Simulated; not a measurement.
# Al5Cl: a trial structure relaxed, part 2 of 2

Aim: relax a trial structure of Al5Cl and see where it ends.

DFT PBE, scalar-relativistic, plane waves, PAW.

## Step 4: Relaxation on the finer mesh

The end of the coarse run is made exact in the group found at a tolerance of 0.06 Å and reduced to its primitive cell.

Contents of input.yaml:

```yaml
crystal:
  lattice:
    - [5.5989956792, 0.0, 0.0]
    - [0.0, 5.5989956792, 0.0]
    - [0.0, 0.0, 5.5989956792]
  atoms:
    - { symbol: Al, position: [0.2545643317, 0.2545643317, 0.2545643317] }
    - { symbol: Al, position: [0.7454356683, 0.7454356683, 0.2545643317] }
    - { symbol: Al, position: [0.7454356683, 0.2545643317, 0.7454356683] }
    - { symbol: Al, position: [0.2545643317, 0.7454356683, 0.7454356683] }
    - { symbol: Al, position: [0.0, 0.0, 0.0] }
    - { symbol: Cl, position: [0.5, 0.5, 0.5] }
basis:
  ecutwfc: 420
kpoints:
  mp_grid: { grid: [8, 8, 8] }
hamiltonian:
  xc: pbe
scf:
  occupations: { method: gaussian, width: 0.1 }
output:
  forces: true
  stress: true
  eigenvalues: true
relax:
  adjacent_minimum: "off"
  f_tol: 0.01
  max_steps: 80
  cell: { stress_tol: 0.05 }
```

The run is started by

```
dft run input.yaml --threads 1 --pin off --max-ram 2560MiB --backend cpu --events-out ev --progress --plain --runs-dir out
```

The log of the run:

```text
Warning: RAYON_NUM_THREADS=1 ignored (pool sized by the plan → 1); use --threads N
Engine: dft, x86_64-unknown-linux-gnu
Pseudopotentials: kind: paw
Pseudopotential: Al, paw, valence charge 3, recommended cutoff 420 eV (normal), Al.paw
Pseudopotential: Cl, paw, valence charge 7, recommended cutoff 420 eV (normal), Cl.paw
Functional definition: PBE
  parameter kappa = 0.804
  parameter beta = 0.06672455060314922
  exchange = pbe_x(kappa = kappa, mu = beta*pi^2/3)
  correlation = pbe_c(beta = beta)
Crystal: 6 atoms, lattice volume = 175.522 Å³
Basis set: ecut = 420 eV, 3407 PW (Γ), exchange–correlation on 80×80×80 points (8 copies of the dense FFT grid, shifted against one another)
Bands: 17, of which v1, the nominal top of the filled ones, is band 11 counted from 1 (10 counted from 0)
Symmetry: 24 space group operations
Space group: P-43m (ITA 215), of the structure as read, at distance tolerance 5.6e-5 Å
k-points: 35 of 512 (time reversal used)
Non-local potential: Al, projectors of the file, l = 0: 2, l = 1: 2, l = 2: 1
Non-local potential: Cl, projectors of the file, l = 0: 2, l = 1: 2, l = 2: 2
PAW form: soft (Blöchl's): semilocal exchange-correlation on the pseudo side does not see the compensation charge
PAW one-centre angular grid: Al, 110 points (default); XC on 64 Gauss nodes
PAW one-centre angular grid: Cl, 110 points (default); XC on 64 Gauss nodes
Initial density: superposition of atomic densities (neutral atoms: chi_scale 0, normalization atom), corrected by the library's trained network
Initial wavefunctions: pseudopotential atomic-orbital guess
Functional: x = pbe(κ = 0.804, μ = 0.2195149727645171), c = pbe(β = 0.06672455060314922)
SCF iter   1: F=—  HF=-3761.228071 eV  |F-HF|=—  |Δ(HF+E_count)|=         —  Δρ=5.41e-3  dr2=1.82e-1  ethr=1.77e-3  ⟨swp⟩=8.2  Hψ=4224  notcnv=0
preconditioner: auto → Kerker (q_TF=auto, 1.930 Å⁻¹)  [metal: Δε(μ)=0.014 eV  Ē_g=6.013 eV  σ=0.100 eV  W_gap=0.08  n_scr=18 (ndim 8)  ℏωp=12.5 eV  f_vac=0.000  D(μ)=3.81/eV (n_scr^D=26)]
SCF iter   2: F=—  HF=-3761.193917 eV  |F-HF|=—  |Δ(HF+E_count)|=   3.42e-2  Δρ=2.90e-3  dr2=5.38e-2  ethr=8.26e-4  ⟨swp⟩=1.1  Hψ=879  notcnv=0  defer=4
SCF iter   3: F=—  HF=-3761.181506 eV  |F-HF|=—  |Δ(HF+E_count)|=   1.24e-2  Δρ=9.06e-4  dr2=4.03e-3  ethr=2.45e-4  ⟨swp⟩=2.7  Hψ=814  notcnv=0  defer=4
SCF iter   4: F=—  HF=-3761.180940 eV  |F-HF|=—  |Δ(HF+E_count)|=   5.65e-4  Δρ=2.03e-4  dr2=1.05e-4  ethr=1.83e-5  ⟨swp⟩=2.6  Hψ=962  notcnv=0  defer=9
SCF iter   5: F=—  HF=-3761.180989 eV  |F-HF|=—  |Δ(HF+E_count)|=   4.87e-5  Δρ=4.70e-5  dr2=5.35e-6  ethr=4.77e-7  ⟨swp⟩=2.5  Hψ=997  notcnv=0  defer=15
SCF iter   6: F=—  HF=-3761.181027 eV  |F-HF|=—  |Δ(HF+E_count)|=   3.75e-5  Δρ=1.26e-5  dr2=3.30e-7  ethr=2.43e-8  ⟨swp⟩=2.9  Hψ=955  notcnv=0  defer=34
SCF iter   7: F=-3761.181027 eV  HF=-3761.181027 eV  |F-HF|=1.08e-8  |Δ(HF+E_count)|=   2.42e-7  Δρ=2.48e-6  dr2=1.81e-8  ethr=4.55e-10  ⟨swp⟩=9.7  Hψ=3341  notcnv=0
SCF 1 converged in 7 iterations: F = -3761.181027 eV  dr2 = 1.81e-8
relax step   1: F+E_penalty+E_count = -3761.18102700 eV  Δ(F+E_penalty+E_count) = +0.000e0 eV  max|allowed force component| = 4.592e-4 eV/Å  Δτ_max = 0.0000 Å  P = +0.432 GPa  Ω = 175.522 Å³  (7 SCF iters, dr2 threshold 1.00e-7 eV, accepted)
Crystal: 6 atoms, lattice volume = 177.110 Å³
Basis set: ecut = 420 eV, 3431 PW (Γ), exchange–correlation on 80×80×80 points (8 copies of the dense FFT grid, shifted against one another)
Initial density: handed on by an earlier stage of this run
Initial wavefunctions: those handed on with the density
iter 1 solved again at ethr=1.55e-5 eV; its pass at ethr=3.10e-3 eV (dr2=3.42e-3 eV) is discarded
SCF iter   1: F=—  HF=-3761.184786 eV  |F-HF|=—  |Δ(HF+E_count)|=         —  Δρ=6.41e-4  dr2=3.49e-3  ethr=1.55e-5  ⟨swp⟩=1.0  Hψ=3461  notcnv=0
preconditioner: auto → Kerker (q_TF=auto, 1.927 Å⁻¹)  [metal: Δε(μ)=0.007 eV  Ē_g=5.901 eV  σ=0.100 eV  W_gap=0.04  n_scr=18 (ndim 8)  ℏωp=12.5 eV  f_vac=0.000  D(μ)=3.84/eV (n_scr^D=26)]
SCF iter   2: F=—  HF=-3761.184153 eV  |F-HF|=—  |Δ(HF+E_count)|=   6.34e-4  Δρ=3.13e-4  dr2=9.37e-4  ethr=1.55e-5  ⟨swp⟩=1.0  Hψ=595  notcnv=0
SCF iter   3: F=—  HF=-3761.183943 eV  |F-HF|=—  |Δ(HF+E_count)|=   2.09e-4  Δρ=7.79e-5  dr2=1.99e-5  ethr=4.26e-6  ⟨swp⟩=2.1  Hψ=734  notcnv=0
SCF iter   4: F=—  HF=-3761.183975 eV  |F-HF|=—  |Δ(HF+E_count)|=   3.20e-5  Δρ=2.09e-5  dr2=1.90e-6  ethr=9.03e-8  ⟨swp⟩=2.9  Hψ=1039  notcnv=0
SCF iter   5: F=-3761.183975 eV  HF=-3761.183975 eV  |F-HF|=1.85e-7  |Δ(HF+E_count)|=   1.28e-8  Δρ=1.10e-5  dr2=2.76e-7  ethr=2.12e-9  ⟨swp⟩=7.5  Hψ=3475  notcnv=0
SCF 2 converged in 5 iterations: F = -3761.183975 eV  dr2 = 2.76e-7
relax step   2: F+E_penalty+E_count = -3761.18397524 eV  Δ(F+E_penalty+E_count) = -2.948e-3 eV  max|allowed force component| = 1.444e-2 eV/Å  Δτ_max = 0.0012 Å  P = +0.222 GPa  Ω = 177.110 Å³  energy of the carried Pulay correction = -2.198e-4 eV  (5 SCF iters, dr2 threshold 4.66e-7 eV, accepted)
Crystal: 6 atoms, lattice volume = 179.320 Å³
iter 1 solved again at ethr=1.93e-5 eV; its pass at ethr=3.10e-3 eV (dr2=4.26e-3 eV) is discarded
SCF iter   1: F=—  HF=-3761.185787 eV  |F-HF|=—  |Δ(HF+E_count)|=         —  Δρ=7.95e-4  dr2=4.43e-3  ethr=1.93e-5  ⟨swp⟩=2.3  Hψ=4012  notcnv=0
preconditioner: auto → Kerker (q_TF=auto, 1.923 Å⁻¹)  [metal: Δε(μ)=0.011 eV  Ē_g=5.852 eV  σ=0.100 eV  W_gap=0.06  n_scr=18 (ndim 8)  ℏωp=12.4 eV  f_vac=0.000  D(μ)=3.87/eV (n_scr^D=26)]
SCF iter   2: F=—  HF=-3761.184988 eV  |F-HF|=—  |Δ(HF+E_count)|=   7.99e-4  Δρ=4.06e-4  dr2=1.19e-3  ethr=1.93e-5  ⟨swp⟩=1.2  Hψ=665  notcnv=0
SCF iter   3: F=—  HF=-3761.184679 eV  |F-HF|=—  |Δ(HF+E_count)|=   3.09e-4  Δρ=1.14e-4  dr2=9.14e-5  ethr=5.41e-6  ⟨swp⟩=2.3  Hψ=718  notcnv=0
SCF iter   4: F=—  HF=-3761.184723 eV  |F-HF|=—  |Δ(HF+E_count)|=   4.40e-5  Δρ=4.35e-5  dr2=4.23e-6  ethr=4.16e-7  ⟨swp⟩=2.1  Hψ=920  notcnv=0
SCF iter   5: F=—  HF=-3761.184723 eV  |F-HF|=—  |Δ(HF+E_count)|=   7.28e-7  Δρ=7.15e-6  dr2=1.26e-7  ethr=1.92e-8  ⟨swp⟩=2.7  Hψ=1007  notcnv=0
SCF iter   6: F=-3761.184724 eV  HF=-3761.184724 eV  |F-HF|=2.45e-9  |Δ(HF+E_count)|=   8.98e-8  Δρ=1.70e-6  dr2=7.83e-9  ethr=5.62e-10  ⟨swp⟩=5.7  Hψ=2893  notcnv=0
SCF 3 converged in 6 iterations: F = -3761.184724 eV  dr2 = 7.83e-9
relax step   3: F+E_penalty+E_count = -3761.18472355 eV  Δ(F+E_penalty+E_count) = -7.483e-4 eV  max|allowed force component| = 2.885e-2 eV/Å  Δτ_max = 0.0073 Å  P = -0.011 GPa  Ω = 179.320 Å³  energy of the carried Pulay correction = -5.224e-4 eV  (6 SCF iters, dr2 threshold 1.24e-7 eV, accepted)
Crystal: 6 atoms, lattice volume = 179.157 Å³
iter 1 solved again at ethr=8.72e-7 eV; its pass at ethr=3.10e-3 eV (dr2=1.92e-4 eV) is discarded
SCF iter   1: F=—  HF=-3761.185198 eV  |F-HF|=—  |Δ(HF+E_count)|=         —  Δρ=2.18e-4  dr2=2.05e-4  ethr=8.72e-7  ⟨swp⟩=2.7  Hψ=3880  notcnv=0
preconditioner: auto → Kerker (q_TF=auto, 1.923 Å⁻¹)  [metal: Δε(μ)=0.016 eV  Ē_g=5.855 eV  σ=0.100 eV  W_gap=0.09  n_scr=18 (ndim 8)  ℏωp=12.4 eV  f_vac=0.000  D(μ)=3.87/eV (n_scr^D=26)]
SCF iter   2: F=—  HF=-3761.185153 eV  |F-HF|=—  |Δ(HF+E_count)|=   4.57e-5  Δρ=1.18e-4  dr2=5.81e-5  ethr=8.72e-7  ⟨swp⟩=1.3  Hψ=687  notcnv=0
SCF iter   3: F=—  HF=-3761.185180 eV  |F-HF|=—  |Δ(HF+E_count)|=   2.71e-5  Δρ=2.38e-5  dr2=2.46e-6  ethr=2.64e-7  ⟨swp⟩=2.5  Hψ=885  notcnv=0
SCF iter   4: F=—  HF=-3761.185181 eV  |F-HF|=—  |Δ(HF+E_count)|=   9.71e-7  Δρ=8.77e-6  dr2=1.72e-7  ethr=1.12e-8  ⟨swp⟩=2.6  Hψ=952  notcnv=0
SCF iter   5: F=-3761.185181 eV  HF=-3761.185181 eV  |F-HF|=1.24e-9  |Δ(HF+E_count)|=   4.26e-9  Δρ=2.10e-6  dr2=1.50e-8  ethr=2.36e-10  ⟨swp⟩=4.4  Hψ=2154  notcnv=0
SCF 4 converged in 5 iterations: F = -3761.185181 eV  dr2 = 1.50e-8
relax step   4: F+E_penalty+E_count = -3761.18518071 eV  Δ(F+E_penalty+E_count) = -4.572e-4 eV  max|allowed force component| = 2.429e-3 eV/Å  Δτ_max = 0.0046 Å  P = -0.011 GPa  Ω = 179.157 Å³  energy of the carried Pulay correction = -5.003e-4 eV  (5 SCF iters, dr2 threshold 5.20e-8 eV, accepted)
Initial wavefunctions: pseudopotential atomic-orbital guess (no wavefunctions were taken with the density)
iter 1 solved again at ethr=1.48e-7 eV; its pass at ethr=3.10e-3 eV (dr2=3.25e-5 eV) is discarded
SCF iter   1: F=—  HF=-3761.185698 eV  |F-HF|=—  |Δ(HF+E_count)|=         —  Δρ=1.13e-5  dr2=4.44e-8  ethr=1.48e-7  ⟨swp⟩=3.4  Hψ=6059  notcnv=0
preconditioner: auto → Kerker (q_TF=auto, 1.923 Å⁻¹)  [metal: Δε(μ)=0.006 eV  Ē_g=5.852 eV  σ=0.100 eV  W_gap=0.04  n_scr=18 (ndim 8)  ℏωp=12.4 eV  f_vac=0.000  D(μ)=3.87/eV (n_scr^D=26)]
SCF iter   2: F=—  HF=-3761.185744 eV  |F-HF|=—  |Δ(HF+E_count)|=   4.62e-5  Δρ=5.98e-6  dr2=1.20e-8  ethr=2.02e-10  ⟨swp⟩=2.7  Hψ=1097  notcnv=0
SCF iter   3: F=—  HF=-3761.185744 eV  |F-HF|=—  |Δ(HF+E_count)|=   4.05e-7  Δρ=1.14e-6  dr2=1.56e-9  ethr=5.46e-11  ⟨swp⟩=2.0  Hψ=952  notcnv=0
SCF iter   4: F=—  HF=-3761.185744 eV  |F-HF|=—  |Δ(HF+E_count)|=   9.08e-9  Δρ=3.01e-7  dr2=2.16e-10  ethr=7.08e-12  ⟨swp⟩=2.0  Hψ=901  notcnv=0
SCF iter   5: F=-3761.185744 eV  HF=-3761.185744 eV  |F-HF|=3.18e-12  |Δ(HF+E_count)|=  4.33e-10  Δρ=4.56e-8  dr2=6.42e-12  ethr=1.00e-12  ⟨swp⟩=5.3  Hψ=2423  notcnv=0
SCF 5 converged in 5 iterations: F = -3761.185744 eV  dr2 = 6.42e-12
relax step   5: F+E_penalty+E_count = -3761.18574409 eV  Δ(F+E_penalty+E_count) = -5.634e-4 eV  max|allowed force component| = 2.449e-3 eV/Å  Δτ_max = 0.0000 Å  P = -0.006 GPa  Ω = 179.157 Å³  stress off target by 6.39e-3 GPa  SCF on the basis re-selected at this cell (its energy is not comparable with the rows above)  (5 SCF iters)
basis re-selected at this cell: Δ(F+E_penalty+E_count) = -5.634e-4 eV, ΔP = +0.005 GPa vs the last step (what re-selecting the basis moved, of the pressure what is left beyond the Pulay correction that the steps carried, after the strain that the cell walked since its last selection, with what the two solves' SCF thresholds leave and, on support functions, any second-order correction that the steps lacked; it is no measure of the basis error at this ecutwfc). This SCF's stress stands 6.39e-3 GPa from its target on what of the cell is left free (relax.cell.stress_tol is 5.00e-2 GPa) and its largest allowed force component is 2.45e-3 eV/Å (relax.f_tol is 1.00e-2 eV/Å): within both
SCF converged after 5 iterations
Free energy (F): -3761.185744 eV
Harris-Foulkes:  -3761.185744 eV  (|F-HF|=3.18e-12)
Internal energy: -3761.166398 eV  (E = F + TS)
E sigma→0 (E₀):  -3761.176071 eV
Entropy (-TS):   -0.019346 eV (-3.224 meV/atom)
Fermi energy:    3.110905 eV
--- Per-component energies (eV) ---
  E_band       = -56.050544
  E_kinetic    = 255.927705
  E_local      = -451.487851  (includes V_loc(G=0)·N_el)
  E_nonlocal   = 84.571644
  E_hartree    = 160.130997
  E_xc         = -293.956927
  E_vxc        = -250.871283  (∫ρ·V_xc dr)
  E_paw        = -2995.060335  (= ΣΔE_a)
  E_vpaw       = -14.452851  (= ΣTr[D̂ρ^β])
  E_aug_tail   = 0.000082  (compensation charges beyond the density's cutoff)
  E_ewald      = -521.291711
  E_smearing   = -0.019346  (= −TS)
  E_closure    = 0.000000  (closes the sum)
  Σ components = -3761.185744   (vs F -3761.185744, Δ=0.00e0)
--- Forces (eV/Å), atoms counted from 1 ---
  atom   1  Al    -0.00244944    -0.00244944    -0.00244944
  atom   2  Al     0.00244944     0.00244944    -0.00244944
  atom   3  Al     0.00244944    -0.00244944     0.00244944
  atom   4  Al    -0.00244944     0.00244944     0.00244944
  atom   5  Al     0.00000000    -0.00000000    -0.00000000
  atom   6  Cl    -0.00000000     0.00000000    -0.00000000
  max |Σ_I F_I| component: 8.90e-17 eV/Å
--- Stress (GPa, compression-positive) ---
       -0.006389       0.000000       0.000000
        0.000000      -0.006389       0.000000
        0.000000       0.000000      -0.006389
  P = ⅓ Tr σ = -0.0064 GPa (-0.064 kbar)
--- Band table (eV; the first three rows and the last of 35) ---
  k-point 0: bands = ["-15.6597", "-4.6758", "-4.6758", "-4.6758", "-4.1771", "0.0873", "0.0873", "0.0873", "0.9924", "1.7263", "1.7263", "4.7806", "4.7806", "4.7806", "5.4152", "5.4152", "5.4152"]
  k-point 1: bands = ["-15.6591", "-4.7811", "-4.6712", "-4.6712", "-4.0289", "-0.3584", "0.0830", "0.0830", "1.3162", "1.7935", "2.0247", "4.5154", "4.5154", "4.7254", "4.9103", "5.5965", "5.5965"]
  k-point 2: bands = ["-15.6577", "-4.9442", "-4.6600", "-4.6600", "-3.7372", "-1.0219", "0.0716", "0.0716", "1.7433", "1.9943", "2.7639", "4.1348", "4.2052", "4.2052", "4.4901", "5.3598", "5.3598"]
  k-point 34: bands = ["-15.6484", "-4.8143", "-4.8143", "-4.8143", "-3.2079", "-0.8837", "-0.8837", "-0.8837", "2.1738", "2.1738", "2.1738", "2.7141", "5.2703", "5.2703", "5.2703", "6.1987", "6.1987"]
--- Relaxed structure (4 steps of the walk, 4 accepted, 1 SCFs on fresh bases) ---
  F+E_penalty+E_count = -3761.18574409 eV   max|allowed force component| = 2.449e-3 eV/Å   (the final SCF, on the basis selected at the relaxed cell)
  cell:  # Å, volume = 179.1570 Å³
    - [5.63738817008059, 5.918222224939941e-35, 6.419766481290798e-35]
    - [1.8757755187521517e-34, 5.63738817008059, -4.750627196155181e-33]
    - [5.7777898331617076e-34, -4.750627196155181e-33, 5.63738817008059]
  atoms:
    - { symbol: Al, position: [0.2544137056618826, 0.2544137056618826, 0.2544137056618826] }
    - { symbol: Al, position: [0.7455862943381173, 0.7455862943381173, 0.2544137056618826] }
    - { symbol: Al, position: [0.7455862943381173, 0.2544137056618826, 0.7455862943381173] }
    - { symbol: Al, position: [0.2544137056618826, 0.7455862943381173, 0.7455862943381173] }
    - { symbol: Al, position: [9.682112959233565e-21, -7.745690367386869e-20, -4.5183193809756775e-20] }
    - { symbol: Cl, position: [0.5, 0.5, 0.5] }
```

It took 1.7 min on 1 thread of Intel Xeon at 2.50GHz (Skylake/Cascade Lake), shared host; peak memory 0.43 GiB.

Step by step:

| step | E - E(step 1) (eV/cell) | largest force component (eV/Å) | pressure (GPa) | volume (Å³) |
| --- | --- | --- | --- | --- |
| 1 | 0.0000 | 0.0005 | 0.43 | 175.52 |
| 2 | -0.0029 | 0.0144 | 0.22 | 177.11 |
| 3 | -0.0037 | 0.0288 | -0.01 | 179.32 |
| 4 | -0.0042 | 0.0024 | -0.01 | 179.16 |
| 5 | -0.0047 | 0.0024 | -0.01 | 179.16 |

Step 1 is the start. Step 5 repeats the geometry before it on a plane-wave basis chosen anew for that cell, so its energy need not be comparable with the rows above.

|  | before | after | change |
| --- | --- | --- | --- |
| a (Å) | 5.599 | 5.637 | +0.7 % |
| b (Å) | 5.599 | 5.637 | +0.7 % |
| c (Å) | 5.599 | 5.637 | +0.7 % |
| volume (Å³/atom) | 29.25 | 29.86 | +2.1 % |
| shortest distance (Å) | 2.380 | 2.398 | +0.7 % |
| space group (0.01 Å) | P-43m | P-43m | same |

The run keeps the 24 symmetry operations of the start, so it could not have lowered the symmetry.

## Step 5: Summary of results

This closing draws on all 2 parts. Changes of volume or cell count from the first structure of part 1.

| quantity | value |
| --- | --- |
| symmetry at the end (tolerance 0.05 Å) | space group P-43m (No. 215) |
| conventional cell | a = 5.637 Å, b = 5.637 Å, c = 5.637 Å, α = 90.00°, β = 90.00°, γ = 90.00° |
| volume | 29.86 Å³/atom |
| energy over the elements (uncorrected; H, N, O, F and Cl as molecules) | +0.96 eV/atom |
| gap on the mesh | none (metal) |

What this shows: The space group P-43m (No. 215) is kept, and the volume per atom grows by 56.2 % from the first guess. The formation energy is positive, so the separate elements lie lower. No finished test with a distortion of lower symmetry is shown, so the end may be a saddle point. Spin polarisation is off in the runs that give these values; a magnetic solution could lie lower.
